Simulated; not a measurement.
# CH₄BFO₂: a reaction over two bond lengths

Aim: map the energy of CH4BFO2 over two coordinates, and find its wells, ridges and stiffness.

The runs use an electronic-structure code; RKS PBE-D4/def2-SVP.

## Step 1: Reference run: CH₄BFO₂, relaxed

The input, input.yaml:

```yaml
crystal:
  periodic: [false, false, false]
  atoms:
    - { symbol: B, position_ang: [-0.92677, 0.84963, -0.846717] }
    - { symbol: O, position_ang: [-0.519167, -0.272888, 0.427648] }
    - { symbol: C, position_ang: [0.851454, -0.446436, 0.779037] }
    - { symbol: O, position_ang: [-1.379308, -0.039964, -1.67233] }
    - { symbol: H, position_ang: [-0.983013, -0.735285, -0.672405] }
    - { symbol: F, position_ang: [-0.707816, 2.133087, -0.680515] }
    - { symbol: H, position_ang: [0.939044, -1.308699, 1.471776] }
    - { symbol: H, position_ang: [1.227025, 0.458744, 1.300996] }
    - { symbol: H, position_ang: [1.498451, -0.638086, -0.10749] }
basis:
  gaussian: { orbitals: def2-SVP }
hamiltonian:
  xc: pbe
  dispersion: d4
output:
  forces: true
relax:
  f_tol: 0.02
  max_steps: 120
  constraints: [{ distance: [1, 4] }, { distance: [0, 1] }, { distance: [3, 4] }]
  escape_saddle: false
```

Launch:

```bash
$ dft run input.yaml --threads 1 --pin off --max-ram 2560MiB --backend cpu --events-out ev --progress --plain --runs-dir out
```

The log of the run (excerpt; [...] marks lines left out):

```text
Warning: RAYON_NUM_THREADS=1 ignored (pool sized by the plan → 1); use --threads N
[...]
Functional definition: PBE
[...]
978 factors; their error is unknown
[...]
mean field -8575.41644844 eV, -315.1407418542 hartree, gradient 1.1e-5 eV, S^2 0.000000; 0 other end points of the search recorded, 0 dependent functions left out
[...]
reference -8575.41647932 eV, -315.1407429888 hartree; 20, 20 occupied and 70, 70 virtual orbitals, 978 factors
relax step   1: F+E_penalty+E_count = -8575.54689971 eV  Δ(F+E_penalty+E_count) = +0.000e0 eV  max|allowed force component| = 1.641e-2 eV/Å  Δτ_max = 0.0000 Å  (29 SCF iters, accepted)
  distance O 1 - H 4 held at 1.280266 Å   reaction = -4.5820e-2 eV/Å
  distance B 0 - O 1 held at 1.746480 Å   reaction = +1.9839e0 eV/Å
  distance O 3 - H 4 held at 1.280770 Å   reaction = +3.1101e-1 eV/Å
Total energy: -8575.54693058 eV, -315.1455369844 hartree
Atom 0 at    -0.926770     0.849630    -0.846717 Å, force     0.465709    -1.258728     1.457949 eV/Å
Atom 1 at    -0.519167    -0.272888     0.427648 Å, force    -0.444386     1.294134    -1.410033 eV/Å
Atom 2 at     0.851454    -0.446436     0.779037 Å, force    -0.007357     0.000736    -0.001645 eV/Å
Atom 3 at    -1.379308    -0.039964    -1.672330 Å, force     0.091803    -0.177741     0.239947 eV/Å
Atom 4 at    -0.983013    -0.735285    -0.672405 Å, force    -0.107209     0.150876    -0.283846 eV/Å
Atom 5 at    -0.707816     2.133087    -0.680515 Å, force     0.002450    -0.010118    -0.000688 eV/Å
Atom 6 at     0.939044    -1.308699     1.471776 Å, force     0.000657     0.002031    -0.001839 eV/Å
Atom 7 at     1.227025     0.458744     1.300996 Å, force    -0.000977    -0.001156    -0.000211 eV/Å
Atom 8 at     1.498451    -0.638086    -0.107490 Å, force    -0.000690    -0.000034     0.000365 eV/Å
Dipole moment:     0.413499    -0.080929     0.289766 e Å
```

Run time: 1.2 s. Hardware: 1 thread of Intel Xeon 6975P-C (Granite Rapids), shared host; peak memory 0.14 GiB.

## Step 2: Plan of the scan

- distance O2–H5 (bond that forms): 13 values from 0.873 to 2.373 Å
- distance O4–H5 (bond that breaks): 13 values from 0.873 to 2.373 Å

Relaxed at each point: all other coordinates. Energies count from a guessed transition structure relaxed with its forming and breaking bonds held. Points are written as (first, second).

Of the runs on the grid, 3 are shown in the steps below; the others differ only in the two coordinates.

## Step 3: Grid point (1.033 Å, 1.777 Å)

The input, input.yaml:

```yaml
crystal:
  periodic: [false, false, false]
  atoms:
    - { symbol: B, position_ang: [-0.938284, 0.801461, -0.871301] }
    - { symbol: O, position_ang: [-0.533433, -0.226676, 0.342053] }
    - { symbol: C, position_ang: [0.838751, -0.430955, 0.737798] }
    - { symbol: O, position_ang: [-1.430439, 0.077408, -1.788783] }
    - { symbol: H, position_ang: [-0.850434, -0.869751, -0.401623] }
    - { symbol: F, position_ang: [-0.629068, 2.059755, -0.5685] }
    - { symbol: H, position_ang: [0.892153, -1.291269, 1.431346] }
    - { symbol: H, position_ang: [1.159866, 0.487969, 1.261886] }
    - { symbol: H, position_ang: [1.490791, -0.607839, -0.142874] }
basis:
  gaussian: { orbitals: def2-SVP }
hamiltonian:
  xc: pbe
  dispersion: d4
output:
  forces: true
relax:
  f_tol: 0.02
  max_steps: 50
  escape_saddle: false
  constraints: [{ distance: [1, 4] }, { distance: [3, 4] }]
scf:
  lower_state_search: "off"
```

Launch:

```bash
$ dft run input.yaml --threads 1 --pin off --max-ram 2560MiB --backend cpu --events-out ev --progress --plain --runs-dir out
```

The log of the run:

```text
Warning: RAYON_NUM_THREADS=1 ignored (pool sized by the plan → 1); use --threads N
The last accepted step is kept in <dir> (removed where the run ends without a failure and the disk answers)
Engine: dft, x86_64-unknown-linux-gnu
[... 1 set-up line as earlier in the session ...]
  parameter kappa = 0.804
  parameter beta = 0.06672455060314922
  exchange = pbe_x(kappa = kappa, mu = beta*pi^2/3)
  correlation = pbe_c(beta = beta)
these checks for a lower state are left out or cut short: stability, starts, cluster_reference, orbital_swaps, neighbouring_geometries, increment
978 factors; their error is unknown
mean field evaluation 1: about -8566.1646 eV, gradient 7.1e1 eV
mean field evaluation 2: about -8516.6977 eV, gradient 1.6e2 eV
mean field evaluation 4: about -8575.5109 eV, gradient 9.9e0 eV
mean field evaluation 8: about -8575.6875 eV, gradient 2.1e-1 eV
mean field evaluation 16: about -8575.6478 eV, gradient 5.2e-4 eV
mean field -8575.64782275 eV, -315.1492447030 hartree, gradient 1.5e-6 eV, S^2 0.000000; 0 other end points of the search recorded, 0 dependent functions left out
the calculation of the forces begins
reference -8575.64785506 eV, -315.1492458907 hartree; 20, 20 occupied and 70, 70 virtual orbitals, 978 factors
relax step   1: F+E_penalty+E_count = -8575.78022511 eV  Δ(F+E_penalty+E_count) = +0.000e0 eV  max|allowed force component| = 4.873e-1 eV/Å  Δτ_max = 0.0000 Å  (18 SCF iters, accepted)
  distance O 1 - H 4 held at 1.033000 Å   reaction = +4.2296e-1 eV/Å
  distance O 3 - H 4 held at 1.777000 Å   reaction = -6.2237e-2 eV/Å
these checks for a lower state are left out or cut short: stability, starts, cluster_reference, orbital_swaps, neighbouring_geometries, increment
978 factors; their error is unknown
mean field -8575.65462260 eV, -315.1494945931 hartree, gradient 1.9e-6 eV, S^2 0.000000; 0 other end points of the search recorded, 0 dependent functions left out
the calculation of the forces begins
reference -8575.65465495 eV, -315.1494957818 hartree; 20, 20 occupied and 70, 70 virtual orbitals, 978 factors
relax step   2: F+E_penalty+E_count = -8575.78742449 eV  Δ(F+E_penalty+E_count) = -7.199e-3 eV  max|allowed force component| = 3.060e-1 eV/Å  Δτ_max = 0.0212 Å  (21 SCF iters, accepted)
  distance O 1 - H 4 held at 1.033000 Å   reaction = +3.5982e-1 eV/Å
  distance O 3 - H 4 held at 1.777000 Å   reaction = -1.7923e-1 eV/Å
these checks for a lower state are left out or cut short: stability, starts, cluster_reference, orbital_swaps, neighbouring_geometries, increment
978 factors; their error is unknown
mean field evaluation 32: about -8575.6554 eV, gradient 3.3e-5 eV
mean field -8575.65541717 eV, -315.1495237929 hartree, gradient 1.8e-6 eV, S^2 0.000000; 0 other end points of the search recorded, 0 dependent functions left out
the calculation of the forces begins
reference -8575.65544953 eV, -315.1495249820 hartree; 20, 20 occupied and 70, 70 virtual orbitals, 978 factors
relax step   3: F+E_penalty+E_count = -8575.78846908 eV  Δ(F+E_penalty+E_count) = -1.045e-3 eV  max|allowed force component| = 1.997e-1 eV/Å  Δτ_max = 0.0209 Å  (21 SCF iters, accepted)
  distance O 1 - H 4 held at 1.033000 Å   reaction = +3.1492e-1 eV/Å
  distance O 3 - H 4 held at 1.777000 Å   reaction = -2.8113e-1 eV/Å
these checks for a lower state are left out or cut short: stability, starts, cluster_reference, orbital_swaps, neighbouring_geometries, increment
978 factors; their error is unknown
mean field -8575.65787949 eV, -315.1496142816 hartree, gradient 1.9e-6 eV, S^2 0.000000; 0 other end points of the search recorded, 0 dependent functions left out
the calculation of the forces begins
reference -8575.65791184 eV, -315.1496154705 hartree; 20, 20 occupied and 70, 70 virtual orbitals, 978 factors
relax step   4: F+E_penalty+E_count = -8575.79096992 eV  Δ(F+E_penalty+E_count) = -2.501e-3 eV  max|allowed force component| = 1.017e-1 eV/Å  Δτ_max = 0.0118 Å  (20 SCF iters, accepted)
  distance O 1 - H 4 held at 1.033000 Å   reaction = +3.4219e-1 eV/Å
  distance O 3 - H 4 held at 1.777000 Å   reaction = -2.6809e-1 eV/Å
these checks for a lower state are left out or cut short: stability, starts, cluster_reference, orbital_swaps, neighbouring_geometries, increment
978 factors; their error is unknown
mean field -8575.65797456 eV, -315.1496177754 hartree, gradient 1.8e-6 eV, S^2 0.000000; 0 other end points of the search recorded, 0 dependent functions left out
the calculation of the forces begins
reference -8575.65800689 eV, -315.1496189636 hartree; 20, 20 occupied and 70, 70 virtual orbitals, 978 factors
relax step   5: F+E_penalty+E_count = -8575.79118711 eV  Δ(F+E_penalty+E_count) = -2.172e-4 eV  max|allowed force component| = 9.973e-2 eV/Å  Δτ_max = 0.0116 Å  (21 SCF iters, accepted)
  distance O 1 - H 4 held at 1.033000 Å   reaction = +3.7101e-1 eV/Å
  distance O 3 - H 4 held at 1.777000 Å   reaction = -2.8474e-1 eV/Å
these checks for a lower state are left out or cut short: stability, starts, cluster_reference, orbital_swaps, neighbouring_geometries, increment
978 factors; their error is unknown
mean field -8575.65883777 eV, -315.1496494977 hartree, gradient 2.1e-6 eV, S^2 0.000000; 0 other end points of the search recorded, 0 dependent functions left out
the calculation of the forces begins
reference -8575.65887010 eV, -315.1496506859 hartree; 20, 20 occupied and 70, 70 virtual orbitals, 978 factors
relax step   6: F+E_penalty+E_count = -8575.79202435 eV  Δ(F+E_penalty+E_count) = -8.372e-4 eV  max|allowed force component| = 3.773e-2 eV/Å  Δτ_max = 0.0086 Å  (21 SCF iters, accepted)
  distance O 1 - H 4 held at 1.033000 Å   reaction = +3.8792e-1 eV/Å
  distance O 3 - H 4 held at 1.777000 Å   reaction = -2.7349e-1 eV/Å
these checks for a lower state are left out or cut short: stability, starts, cluster_reference, orbital_swaps, neighbouring_geometries, increment
978 factors; their error is unknown
mean field -8575.65898157 eV, -315.1496547823 hartree, gradient 1.6e-6 eV, S^2 0.000000; 0 other end points of the search recorded, 0 dependent functions left out
the calculation of the forces begins
reference -8575.65901390 eV, -315.1496559705 hartree; 20, 20 occupied and 70, 70 virtual orbitals, 978 factors
relax step   7: F+E_penalty+E_count = -8575.79217276 eV  Δ(F+E_penalty+E_count) = -1.484e-4 eV  max|allowed force component| = 2.385e-2 eV/Å  Δτ_max = 0.0100 Å  (21 SCF iters, accepted)
  distance O 1 - H 4 held at 1.033000 Å   reaction = +4.1790e-1 eV/Å
  distance O 3 - H 4 held at 1.777000 Å   reaction = -2.8811e-1 eV/Å
these checks for a lower state are left out or cut short: stability, starts, cluster_reference, orbital_swaps, neighbouring_geometries, increment
978 factors; their error is unknown
mean field evaluation 64: about -8575.6981 eV, gradient 4.5e-1 eV
mean field -8575.65909674 eV, -315.1496590147 hartree, gradient 2.0e-6 eV, S^2 0.000000; 0 other end points of the search recorded, 0 dependent functions left out
the calculation of the forces begins
reference -8575.65912908 eV, -315.1496602032 hartree; 20, 20 occupied and 70, 70 virtual orbitals, 978 factors
relax step   8: F+E_penalty+E_count = -8575.79224603 eV  Δ(F+E_penalty+E_count) = -7.328e-5 eV  max|allowed force component| = 1.117e-2 eV/Å  Δτ_max = 0.0097 Å  (21 SCF iters, accepted)
  distance O 1 - H 4 held at 1.033000 Å   reaction = +4.1704e-1 eV/Å
  distance O 3 - H 4 held at 1.777000 Å   reaction = -2.8500e-1 eV/Å
Total energy: -8575.79227837 eV, -315.1545533494 hartree
Atom 0 at    -0.939859     0.810347    -0.880887 Å, force     0.003737     0.005254     0.007329 eV/Å
Atom 1 at    -0.539150    -0.252383     0.330190 Å, force    -0.129441    -0.254043    -0.306975 eV/Å
Atom 2 at     0.835538    -0.425088     0.735772 Å, force    -0.011166     0.001645    -0.000506 eV/Å
Atom 3 at    -1.439167     0.081003    -1.782255 Å, force    -0.095518     0.155034    -0.220343 eV/Å
Atom 4 at    -0.861599    -0.893309    -0.412999 Å, force     0.219937     0.101580     0.519132 eV/Å
Atom 5 at    -0.588420     2.049420    -0.534640 Å, force    -0.002399    -0.004983    -0.003078 eV/Å
Atom 6 at     0.900501    -1.272177     1.444680 Å, force     0.005995    -0.000302     0.000267 eV/Å
Atom 7 at     1.142045     0.508441     1.241691 Å, force     0.000925    -0.000480     0.003353 eV/Å
Atom 8 at     1.490014    -0.606151    -0.141550 Å, force     0.007929    -0.003705     0.000821 eV/Å
Dipole moment:     0.643118    -0.383572     0.692221 e Å
Checks for a lower state left out: stability, starts, cluster_reference, orbital_swaps, neighbouring_geometries, increment
```

Wall time 8.5 s (1 thread of Intel Xeon 6975P-C (Granite Rapids), shared host); peak memory 0.16 GiB.

The steps of the relaxation:

```tsv
step	energy from step 1 (eV)	largest force component (eV/Å)
1	0.0000	0.4873
2	-0.0072	0.3060
3	-0.0082	0.1997
4	-0.0107	0.1017
5	-0.0110	0.0997
6	-0.0118	0.0377
7	-0.0119	0.0238
8	-0.0120	0.0112
```

Distances of close pairs at the start and the end, largest changes first:

```tsv
bond	before (Å)	after (Å)	change (Å)
B1–O2	1.641	1.660	+0.019
B1–O4	1.268	1.262	-0.006
B1–F6	1.331	1.334	+0.003
O2–C3	1.443	1.444	+0.001
C3–H9	1.110	1.109	-0.001
C3–H8	1.106	1.105	-0.000
C3–H7	1.106	1.106	+0.000
O2–H5	1.033	1.033	+0.000
```

On the map this point reads −6 kcal/mol.

## Step 4: Grid point (2.373 Å, 0.940 Å)

The input, input.yaml:

```yaml
crystal:
  periodic: [false, false, false]
  atoms:
    - { symbol: B, position_ang: [-0.781892, 0.503971, -0.598334] }
    - { symbol: O, position_ang: [-0.031504, -0.507336, -0.071955] }
    - { symbol: C, position_ang: [1.0485, -0.332286, 0.833774] }
    - { symbol: O, position_ang: [-1.789194, 0.187854, -1.457424] }
    - { symbol: H, position_ang: [-1.843207, -0.741669, -1.586534] }
    - { symbol: F, position_ang: [-0.544749, 1.786153, -0.286094] }
    - { symbol: H, position_ang: [0.804543, -0.889727, 1.762239] }
    - { symbol: H, position_ang: [1.178651, 0.749491, 1.043834] }
    - { symbol: H, position_ang: [1.958749, -0.756349, 0.360496] }
basis:
  gaussian: { orbitals: def2-SVP }
hamiltonian:
  xc: pbe
  dispersion: d4
output:
  forces: true
relax:
  f_tol: 0.02
  max_steps: 50
  escape_saddle: false
  constraints: [{ distance: [1, 4] }, { distance: [3, 4] }]
scf:
  lower_state_search: "off"
```

Launch:

```bash
$ dft run input.yaml --threads 1 --pin off --max-ram 2560MiB --backend cpu --events-out ev --progress --plain --runs-dir out
```

The log of the run (excerpt; [...] marks lines left out):

```text
Warning: RAYON_NUM_THREADS=1 ignored (pool sized by the plan → 1); use --threads N
[...]
[... 1 set-up line as earlier in the session ...]
[...]
978 factors; their error is unknown
[...]
mean field -8577.63368545 eV, -315.2222238115 hartree, gradient 3.7e-6 eV, S^2 0.000000; 0 other end points of the search recorded, 0 dependent functions left out
[...]
reference -8577.63371654 eV, -315.2222249540 hartree; 20, 20 occupied and 70, 70 virtual orbitals, 978 factors
relax step   1: F+E_penalty+E_count = -8577.76176579 eV  Δ(F+E_penalty+E_count) = +0.000e0 eV  max|allowed force component| = 4.438e-1 eV/Å  Δτ_max = 0.0000 Å  (16 SCF iters, accepted)
[...]
relax step   3: F+E_penalty+E_count = -8577.78673704 eV  Δ(F+E_penalty+E_count) = -3.445e-3 eV  max|allowed force component| = 4.180e-2 eV/Å  Δτ_max = 0.0161 Å  (20 SCF iters, accepted)
[...]
Atom 0 at    -0.780025     0.479803    -0.599760 Å, force    -0.004047    -0.002482     0.010818 eV/Å
Atom 1 at    -0.040712    -0.545413    -0.083388 Å, force     0.083008     0.004683     0.064733 eV/Å
Atom 2 at     1.032392    -0.330022     0.820654 Å, force     0.012741     0.005416     0.009725 eV/Å
Atom 3 at    -1.798721     0.209683    -1.462903 Å, force     0.113874     1.846271     0.258050 eV/Å
Atom 4 at    -1.859355    -0.718598    -1.597875 Å, force    -0.195500    -1.850261    -0.330434 eV/Å
Atom 5 at    -0.533947     1.761179    -0.278498 Å, force     0.003043     0.001028    -0.002144 eV/Å
Atom 6 at     0.830695    -0.867292     1.771029 Å, force    -0.004346    -0.000620    -0.002985 eV/Å
Atom 7 at     1.179244     0.747104     1.043432 Å, force    -0.005513    -0.003368    -0.004589 eV/Å
Atom 8 at     1.970326    -0.736343     0.387312 Å, force    -0.003261    -0.000667    -0.003174 eV/Å
Dipole moment:     0.219416    -0.371357     0.146188 e Å
Checks for a lower state left out: stability, starts, cluster_reference, orbital_swaps, neighbouring_geometries, increment
```

Wall time 4.1 s (1 thread of Intel Xeon 6975P-C (Granite Rapids), shared host); peak memory 0.15 GiB.

That is −52 kcal/mol from the zero.

(Part 1 of 2 ends here.)
